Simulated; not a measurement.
# MnSiSe3: one candidate of a structure search, part 2 of 2

The task: take a trial cell of MnSiSe3 to zero force and stress.

DFT PBE, scalar-relativistic, plane waves, PAW. The steps go on from the part before.

## Step 4: Relaxation on the finer mesh

The end of the coarse run is made exact in the group found at a tolerance of 0.06 Å and reduced to its primitive cell.

Input file input.yaml:

```yaml
crystal:
  lattice:
    - [4.8311944531, 0.0, 0.0]
    - [0.0, 4.8311944531, 0.0]
    - [0.0, 0.0, 4.8311944531]
  atoms:
    - { symbol: Mn, position: [0.0, 0.0, 0.0], spin: 5.19 }
    - { symbol: Si, position: [0.5, 0.5, 0.5] }
    - { symbol: Se, position: [0.0, 0.5, 0.5] }
    - { symbol: Se, position: [0.5, 0.0, 0.5] }
    - { symbol: Se, position: [0.5, 0.5, 0.0] }
basis:
  ecutwfc: 420
kpoints:
  mp_grid: { grid: [8, 8, 8] }
hamiltonian:
  xc: pbe
scf:
  occupations: { method: gaussian, width: 0.1 }
output:
  forces: true
  stress: true
  eigenvalues: true
  populations: true
magnetization:
  spin_polarized: true
relax:
  adjacent_minimum: "off"
  f_tol: 0.01
  max_steps: 80
  cell: { stress_tol: 0.05 }
```

Started as:

```console
$ dft run input.yaml --threads 1 --pin off --max-ram 2048MiB --backend cpu --events-out ev --progress --plain --runs-dir out
```

Log (excerpt; [...] marks lines left out):

```text
Warning: where an SCF of this run starts from atoms to list the orders of its open shells, Mn (site 0, from 0) starts with 5.00 μB on its 3d shell, in the place of the 5.19 μB that the deck gives it: its open shells can hold no more by Hund's first rule. To start from spheres of the given [...]
Warning: RAYON_NUM_THREADS=1 ignored (pool sized by the plan → 1); use --threads N
[...]
Pseudopotentials: kind: paw
Pseudopotential: Mn, paw, valence charge 15, recommended cutoff 420 eV (normal), Mn.paw
Pseudopotential: Si, paw, valence charge 4, recommended cutoff 420 eV (normal), Si.paw
Pseudopotential: Se, paw, valence charge 16, recommended cutoff 420 eV (normal), Se.paw
Functional definition: PBE
[...]
Crystal: 5 atoms, lattice volume = 112.762 Å³
Basis set: ecut = 420 eV, 2205 PW (Γ), exchange–correlation on 72×72×72 points (8 copies of the dense FFT grid, shifted against one another)
Bands: 44, of which v1, the nominal top of the filled ones, is band 34 counted from 1 (33 counted from 0)
Symmetry: 48 space group operations
[...]
  F+E_penalty+E_count = -20939.95884520 eV   max|allowed force component| = 7.021e-30 eV/Å   (the final SCF, on the basis selected at the relaxed cell)
  cell:  # Å, volume = 112.9672 Å³
    - [4.834119944966522, 3.2098832406453934e-35, 3.2098832406453934e-35]
    - [3.2098832406453934e-35, 4.834119944966522, -1.8055593228630336e-35]
    - [3.2098832406453934e-35, -1.8055593228630336e-35, 4.834119944966522]
  atoms:
    - { symbol: Mn, position: [1.1419508929762123e-37, -1.2652296825588713e-38, -1.946507203936725e-38] }
    - { symbol: Si, position: [0.49999999999999994, 0.49999999999999994, 0.49999999999999994] }
    - { symbol: Se, position: [-1.4533920456060906e-37, 0.49999999999999994, 0.49999999999999994] }
    - { symbol: Se, position: [0.49999999999999994, 6.812775213778445e-39, 0.49999999999999994] }
    - { symbol: Se, position: [0.49999999999999994, 0.49999999999999994, 9.732536019683827e-39] }
--- Löwdin populations: 5 sites ---
  site symbol       q [e]    m [muB]
     0     Mn     13.9984     4.8441
     1     Si      3.5837     0.0290
     2     Se     16.3413     0.0519
     3     Se     16.3413     0.0519
     4     Se     16.3413     0.0519
  spilling = 0.005880 (of n_electrons = 67.000000)
```

Wall time 56 s (1 thread of Intel Xeon Platinum 8488C (Sapphire Rapids), shared host); peak memory 0.68 GiB.

Relaxation path:

| step | energy from step 1 (eV/cell) | largest force component (eV/Å) | pressure (GPa) | volume (Å³) |
| --- | --- | --- | --- | --- |
| 1 | 0.0000 | 0.0000 | 0.13 | 112.76 |
| 2 | -0.0001 | 0.0000 | 0.03 | 112.97 |
| 3 | -0.0001 | 0.0000 | 0.03 | 112.97 |

Step 1 is the start. Step 3 repeats the geometry before it on a plane-wave basis chosen anew for that cell, so its energy need not be comparable with the rows above.

|  | before | after | change |
| --- | --- | --- | --- |
| a (Å) | 4.831 | 4.834 | +0.1 % |
| b (Å) | 4.831 | 4.834 | +0.1 % |
| c (Å) | 4.831 | 4.834 | +0.1 % |
| volume (Å³/atom) | 22.55 | 22.59 | +0.2 % |
| shortest distance (Å) | 2.416 | 2.417 | +0.1 % |
| space group (0.01 Å) | Pm-3m | Pm-3m | same |

Forces and stress were held to the start's 48 operations: a distortion of lower symmetry was not tested.

By site:

```tsv
atom	moment in the atom's sphere (μB)	Löwdin electrons
Mn1	4.74	14.00
Si2	0.02	3.58
Se3	0.03	16.34
Se4	0.03	16.34
Se5	0.03	16.34
```

The Löwdin counts miss 0.39 of the 67 electrons, which the atomic orbitals do not span, so they are no charges.

## Step 5: Changed: basis.precision f64, eigensolver.kind davidson

Input file input.yaml:

```yaml
crystal:
  lattice:
    - [4.834119945, 0.0, 0.0]
    - [0.0, 4.834119945, 0.0]
    - [0.0, 0.0, 4.834119945]
  atoms:
    - { symbol: Mn, position: [0.0, 0.0, 0.0], spin: 5.19 }
    - { symbol: Si, position: [0.5, 0.5, 0.5] }
    - { symbol: Se, position: [0.0, 0.5, 0.5] }
    - { symbol: Se, position: [0.5, 0.0, 0.5] }
    - { symbol: Se, position: [0.5, 0.5, 0.0] }
basis:
  ecutwfc: 420
  precision: f64
kpoints:
  mp_grid: { grid: [8, 8, 8] }
hamiltonian:
  xc: pbe
scf:
  occupations: { method: gaussian, width: 0.1 }
  eigensolver: { kind: davidson }
output:
  forces: true
  eigenvalues: true
  stress: true
magnetization:
  spin_polarized: true
```

Started as:

```console
$ dft run input.yaml --threads 1 --pin off --max-ram 2048MiB --backend cpu --events-out ev --progress --plain --runs-dir out
```

Log (excerpt; [...] marks lines left out):

```text
Warning: where an SCF of this run starts from atoms to list the orders of its open shells, Mn (site 0, from 0) starts with 5.00 μB on its 3d shell, in the place of the 5.19 μB that the deck gives it: its open shells can hold no more by Hund's first rule. To start from spheres of the given [...]
Warning: RAYON_NUM_THREADS=1 ignored (pool sized by the plan → 1); use --threads N
[...]
[... 5 set-up lines as earlier in the session ...]
[...]
Crystal: 5 atoms, lattice volume = 112.967 Å³
Basis set: ecut = 420 eV, 2205 PW (Γ), exchange–correlation on 72×72×72 points (8 copies of the dense FFT grid, shifted against one another)
Bands: 44, of which v1, the nominal top of the filled ones, is band 34 counted from 1 (33 counted from 0)
[... 1 set-up line as earlier in the session ...]
[...]
SCF converged after 11 iterations
Magnetization: 5.0612 μB (36.0306 up, 30.9694 down)
Absolute magnetization: 5.0615 μB (∫|ρ↑−ρ↓|, with the PAW one-centre terms)
Spin contamination: 0.0992 ħ² per cell (⟨S²⟩ above its minimum at these occupations)
Per-site moments (μB) at R_I (Å): [(4.743349927210022, 1.4100235850986893), (0.019066799384276155, 0.99703723865625), (0.03198440248962189, 0.99703723865625), (0.031984402489621595, 0.99703723865625), (0.03198440248962173, 0.99703723865625)]
Free energy (F): -20939.958845 eV
[...]
E sigma→0 (E₀):  -20939.951917 eV
Entropy (-TS):   -0.013856 eV (-2.771 meV/atom)
Fermi energy:    8.342953 eV
[...]
--- Forces (eV/Å), atoms counted from 1 ---
  atom   1  Mn    -0.00000000    -0.00000000     0.00000000
  atom   2  Si     0.00000000     0.00000000    -0.00000000
  atom   3  Se     0.00000000     0.00000000     0.00000000
  atom   4  Se    -0.00000000     0.00000000    -0.00000000
  atom   5  Se    -0.00000000     0.00000000     0.00000000
[...]
--- Stress (GPa, compression-positive) ---
        0.027177       0.000000       0.000000
       -0.000000       0.027177       0.000000
        0.000000       0.000000       0.027177
  P = ⅓ Tr σ = 0.0272 GPa (0.272 kbar)
--- Band table (eV; the first three rows and the last of 70) ---
[...]
```

Run time: 24 s. Hardware: 1 thread of Intel Xeon Platinum 8488C (Sapphire Rapids), shared host; peak memory 0.66 GiB.

```tsv
run	ending	energy change	pressure (GPa)	gap (eV)	abs. moment (μB)	force (eV/Å)	cycles	time
step 4	converged	0	0.0	0.00	5.06	0.00	-	56 s
variant	converged	0.0 meV/atom	0.0	0.00	5.06	0.00	11	24 s
```

With the changed arithmetic precision and solver the energy agrees within 0.5 meV/atom.

## Step 6: Results

This closing draws on all 2 parts. Changes of volume or cell count from the first structure of part 1.

```
                              quantity                                                                      value
symmetry at the end (tolerance 0.05 Å)                                                space group Pm-3m (No. 221)
                     conventional cell  a = 4.834 Å, b = 4.834 Å, c = 4.834 Å, α = 90.00°, β = 90.00°, γ = 90.00°
                                volume                                                              22.59 Å³/atom
              energy over the elements                                                              +0.39 eV/atom
                       gap on the mesh                                                               none (metal)
                          total moment                                                               5.06 μB/cell
```

The space group Pm-3m (No. 221) is kept, and the volume per atom grows by 10.1 % from the first guess. The formation energy is positive, so the separate elements lie lower. No finished test with a distortion of lower symmetry is shown, so the end may be a saddle point. With one magnetic atom in the cell only ferromagnetic order fits, and no U was applied, so an antiferromagnetic state was not tested. Without a U such compounds often come out metallic though many are antiferromagnetic insulators. Other magnetic orders were not searched.
